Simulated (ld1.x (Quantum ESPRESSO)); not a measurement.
# Pr: generating and testing a PAW potential, part 2 of 2

Aim: build the potential from the settings below, then test how well it stands in for the atom: other configurations, scattering, ghost states and the plane-wave cutoff that it needs.

ld1.x (Quantum ESPRESSO) 7.5; PBE, scalar-relativistic. Earlier steps stand in the parts before.

**3. Configuration tests**

Input file Pr.test.in:

```
 &input
   title='Pr', zed=59., rel=1, dft='PBE', iswitch=2,
   config='[Xe] 4f3 5d0 6s2 6p0'
 /
 &test
   file_pseudo='Pr.UPF', nconf=8,
   configts(1)='4f3 5s2 5p6 5d0 6s2 6p0',
   configts(2)='4f3 5s2 5p6 5d0 6s1 6p0',
   configts(3)='4f3 5s2 5p6 5d0 6s0 6p0',
   configts(4)='4f2 5s2 5p6 5d0 6s0 6p0',
   configts(5)='4f1 5s2 5p6 5d0 6s0 6p0',
   configts(6)='4f3 5s2 5p6 5d0 6s1.5 6p0',
   configts(7)='4f4 5s2 5p6 5d0 6s0 6p0',
   configts(8)='4f3 5s2 5p6 5d0.5 6s1.5 6p0'
 /
```

Run with:

```console
$ ld1.x < Pr.test.in > Pr.test.out
```

Pr.test.out, the pseudopotential blocks, each with the warnings that came before it:

```text
     ---------------------- Testing the pseudopotential ----------------------

     Pr
     scalar relativistic calculation

     atomic number is 59.00   valence charge is 13.00
     dft =SLA  PW   PBX  PBC   lsd =0 sic =0 latt =0  beta=0.20 tr2=1.0E-14
     mesh =1255 r(mesh) =  99.23220 xmin = -7.00 dx = 0.01250

     n l     nl             e AE (Ry)        e PS (Ry)    De AE-PS (Ry)
     4 3     4F   1( 3.00)       -0.09188       -0.09199        0.00011
     1 0     5S   1( 2.00)       -2.86836       -2.86847        0.00012
     2 1     5P   1( 6.00)       -1.57816       -1.57828        0.00012
     3 2     5D   1( 0.00)       -0.14869       -0.14878        0.00009
     2 0     6S   1( 2.00)       -0.25442       -0.25447        0.00005
     3 1     6P   1( 0.00)       -0.09148       -0.09153        0.00005

     eps = 4.6E-15  iter = 13

     Etot =  -18474.668431 Ry,   -9237.334216 Ha, -251360.669225 eV
     Etotps =  -507.901510 Ry,    -253.950755 Ha,   -6910.352085 eV

     Ekin =     180.963611 Ry,      90.481805 Ha,    2462.135353 eV
     Encl =    -339.250208 Ry,    -169.625104 Ha,   -4615.734216 eV
     Ehrt =      81.896228 Ry,      40.948114 Ha,    1114.254952 eV
     Ecxc =    -431.511142 Ry,    -215.755571 Ha,   -5871.008174 eV
     (Ecc =     -46.536062 Ry,     -23.268031 Ha,    -633.155376 eV)

     ---------------------- End of pseudopotential test ----------------------

     ---------------------- Testing the pseudopotential ----------------------

     Pr
     [...]
     n l     nl             e AE (Ry)        e PS (Ry)    De AE-PS (Ry)
     4 3     4F   1( 3.00)       -0.51664       -0.51944        0.00279
     1 0     5S   1( 2.00)       -3.29890       -3.30216        0.00325
     2 1     5P   1( 6.00)       -2.00786       -2.01076        0.00290
     3 2     5D   1( 0.00)       -0.53977       -0.54142        0.00165
     2 0     6S   1( 1.00)       -0.59394       -0.59420        0.00025
     3 1     6P   1( 0.00)       -0.38207       -0.38503        0.00296

     eps = 9.8E-16  iter = 23

     Etot =  -18474.247966 Ry,   -9237.123983 Ha, -251354.948499 eV
     Etotps =  -507.480684 Ry,    -253.740342 Ha,   -6904.626450 eV
     dEtot_ae =       0.420466 Ry
     dEtot_ps =       0.420826 Ry,   Delta E=      -0.000361 Ry

     [...]
     ---------------------- End of pseudopotential test ----------------------

     ---------------------- Testing the pseudopotential ----------------------

     Pr
     [...]
     n l     nl             e AE (Ry)        e PS (Ry)    De AE-PS (Ry)
     4 3     4F   1( 3.00)       -1.01718       -1.01107       -0.00611  !
     1 0     5S   1( 2.00)       -3.80489       -3.80272       -0.00218
     2 1     5P   1( 6.00)       -2.50940       -2.50851       -0.00089
     3 2     5D   1( 0.00)       -0.99255       -0.99436        0.00181
     2 0     6S   1( 0.00)       -0.96939       -0.96807       -0.00133
     3 1     6P   1( 0.00)       -0.69991       -0.71686        0.01695  !

     eps = 3.3E-15  iter = 17

     Etot =  -18473.466989 Ry,   -9236.733495 Ha, -251344.322773 eV
     Etotps =  -506.699783 Ry,    -253.349891 Ha,   -6894.001747 eV
     dEtot_ae =       1.201442 Ry
     dEtot_ps =       1.201728 Ry,   Delta E=      -0.000286 Ry

     [...]
     ---------------------- End of pseudopotential test ----------------------

     BEWARE! Errors in PS-KS equations
     Warning: n=1, l=0 expected 0 nodes, found 1
     Warning: n=2, l=0 expected 1 nodes, found 4
     Warning: n=2, l=1 expected 0 nodes, found 2
     ---------------------- Testing the pseudopotential ----------------------

     Pr
     [...]
     n l     nl             e AE (Ry)        e PS (Ry)    De AE-PS (Ry)
     4 3     4F   1( 2.00)       -2.18949       -2.47421        0.28472  !
     1 0     5S   1( 2.00)       -4.82032       -6.23706        1.41674  !
     2 1     5P   1( 6.00)       -3.45554       -3.45554        0.00000
     3 2     5D   1( 0.00)       -1.75753       -1.75753        0.00000
     2 0     6S   1( 0.00)       -1.54450       -1.54450        0.00000
     3 1     6P   1( 0.00)       -1.19746       -1.19746        0.00000

     eps = 1.9E-20  iter =  6

     Etot =  -18471.881003 Ry,   -9235.940502 Ha, -251322.744337 eV
     Etotps =  -450.536856 Ry,    -225.268428 Ha,   -6129.866210 eV
     dEtot_ae =       2.787428 Ry
     dEtot_ps =      57.364654 Ry,   Delta E=     -54.577226 Ry

     [...]
     ---------------------- End of pseudopotential test ----------------------

     BEWARE! Errors in PS-KS equations
     ---------------------- Testing the pseudopotential ----------------------

     Pr
     [...]
     n l     nl             e AE (Ry)        e PS (Ry)    De AE-PS (Ry)
     4 3     4F   1( 1.00)       -3.56825       -4.20872        0.64047  !
     1 0     5S   1( 2.00)       -5.95146       -7.51257        1.56111  !
     2 1     5P   1( 6.00)       -4.50826       -4.50826        0.00000
     3 2     5D   1( 0.00)       -2.63388       -2.63388        0.00000
     2 0     6S   1( 0.00)       -2.19671       -2.19671        0.00000
     3 1     6P   1( 0.00)       -1.77853       -1.77853        0.00000

     eps = 1.4E-22  iter =  6

     Etot =  -18469.013703 Ry,   -9234.506852 Ha, -251283.732730 eV
     Etotps =  -458.664521 Ry,    -229.332261 Ha,   -6240.448725 eV
     dEtot_ae =       5.654728 Ry
     dEtot_ps =      49.236989 Ry,   Delta E=     -43.582261 Ry

     [...]
     ---------------------- End of pseudopotential test ----------------------

     ---------------------- Testing the pseudopotential ----------------------

     Pr
     [...]
     n l     nl             e AE (Ry)        e PS (Ry)    De AE-PS (Ry)
     4 3     4F   1( 3.00)       -0.29370       -0.29602        0.00232
     1 0     5S   1( 2.00)       -3.07305       -3.07528        0.00222
     2 1     5P   1( 6.00)       -1.78280       -1.78464        0.00184
     3 2     5D   1( 0.00)       -0.33551       -0.33622        0.00072
     2 0     6S   1( 1.50)       -0.41889       -0.41910        0.00021
     3 1     6P   1( 0.00)       -0.23117       -0.23204        0.00087

     eps = 3.7E-15  iter = 28

     Etot =  -18474.500675 Ry,   -9237.250337 Ha, -251358.386778 eV
     Etotps =  -507.733617 Ry,    -253.866808 Ha,   -6908.067775 eV
     dEtot_ae =       0.167757 Ry
     dEtot_ps =       0.167894 Ry,   Delta E=      -0.000137 Ry

     [...]
     ---------------------- End of pseudopotential test ----------------------
```

4 tests gave no usable energy difference (4f2 5s2 5p6 5d0 6s0 6p0; 4f1 5s2 5p6 5d0 6s0 6p0; 4f4 5s2 5p6 5d0 6s0 6p0; 4f3 5s2 5p6 5d0.5 6s1.5 6p0); the test run stopped with "negative rho".

Energies count from the reference configuration 4f3 5s2 5p6 5d0 6s2 6p0; the error is all-electron less pseudo.

| valence configuration | charge | ΔE all-electron (eV) | error AE − PS (meV) |
| --- | --- | --- | --- |
| 4f3 5s2 5p6 5d0 6s1 6p0 | +1 | 5.721 | -4.9 |
| 4f3 5s2 5p6 5d0 6s0 6p0 | +2 | 16.346 | -3.9 |
| 4f3 5s2 5p6 5d0 6s1.5 6p0 | +0.5 | 2.282 | -1.9 |

**4. Does it scatter like the atom?**

Taken from the files of the generation run. The phase is arctan(r·u′/u) with u = r·R, unwrapped, with energies in Ry. A pole is an energy at which the radial function vanishes at the test radius. The pseudo phase is shifted by a multiple of π to meet the all-electron one at the reference energy. Levels narrower than the energy grid can be missing from the poles. Left out: s, p, where the overlap operator is not positive , so their phases aren't trusted. The last column is the largest difference on the grid between −1 and +1 Ry.

| channel | radius (bohr) | reference (Ry) | poles AE | poles PS | window around the reference with phases within 0.05 rad (Ry) | largest difference near zero (rad) |
| --- | --- | --- | --- | --- | --- | --- |
| d | 4.33 | -0.15 | 0.06, 2.30 | 0.05, 2.21 | below 0.7 | 0.303 |
| f | 4.33 | -0.09 | -0.08, 1.60, 4.21 | -0.08, 1.60, 4.20 | the whole range | 0.000 |

Phases (rad) along the scan:

| E (Ry) | d AE | d PS | f AE | f PS |
| --- | --- | --- | --- | --- |
| -5.00 | 1.466 | 1.467 | 1.470 | 1.470 |
| -4.48 | 1.460 | 1.461 | 1.465 | 1.465 |
| -3.96 | 1.453 | 1.453 | 1.459 | 1.459 |
| -3.44 | 1.444 | 1.445 | 1.451 | 1.451 |
| -2.92 | 1.433 | 1.433 | 1.442 | 1.442 |
| -2.40 | 1.418 | 1.419 | 1.430 | 1.430 |
| -1.88 | 1.397 | 1.397 | 1.414 | 1.414 |
| -1.36 | 1.363 | 1.363 | 1.391 | 1.391 |
| -0.84 | 1.292 | 1.292 | 1.355 | 1.355 |
| -0.32 | 0.839 | 0.836 | 1.275 | 1.275 |
| 0.20 | -1.696 | -1.701 | -1.986 | -1.986 |
| 0.72 | -2.139 | -2.208 | -3.325 | -3.325 |
| 1.24 | -4.217 | -4.312 | -4.563 | -4.563 |
| 1.76 | -4.601 | -4.624 | -4.758 | -4.758 |
| 2.28 | -4.710 | -4.723 | -4.949 | -4.949 |
| 2.80 | -4.787 | -4.796 | -6.747 | -6.747 |
| 3.32 | -4.901 | -4.907 | -7.688 | -7.688 |
| 3.84 | -5.482 | -5.486 | -7.808 | -7.808 |
| 4.36 | -7.532 | -7.594 | -7.871 | -7.872 |
| 4.88 | -7.739 | -7.814 | -7.931 | -7.935 |

**5. Plane-wave convergence, by spherical Bessel functions**

This step uses the generator's waves and projectors in a separate script. Basis: spherical Bessel functions vanishing at 20 bohr, q² up to the cutoff; potential fixed at the reference.

No cutoffs are read. The overlap operator is not positive in s, p (lowest eigenvalue -0.652), so the test is not defined there. The ghost test is not conclusive.

**6. Summary of results**

What follows sums up all 2 parts.

```
                                                quantity                                                     value
                                                 cutoffs                                            not determined
                                            bound ghosts                                            not determined
                            largest test error (AE − PS)  -4.9 meV, for 4f3 5s2 5p6 5d0 6s1 6p0 (4 tests unsolved)
largest phase difference near zero energy, channels read                                                 0.303 rad
         lowest eigenvalue of the overlap (Bessel basis)                                                -0.652 (p)
```

What this shows: The overlap operator is not positive definite in s, p, so a plane-wave run would break down once the basis is large enough. By total energies transferability is very good where solved: the largest error is 4.9 meV on 5.7 eV, for 4f3 5s2 5p6 5d0 6s1 6p0. The test run broke off, so later configurations gave nothing; the verdict rests on few tests. No cutoffs are read. Ghosts could not be judged. Of the channels read, d scatters worst near zero energy, by up to 0.30 rad.

Time and hardware: the run behind this took 5.4 s on one thread (processor not recorded).
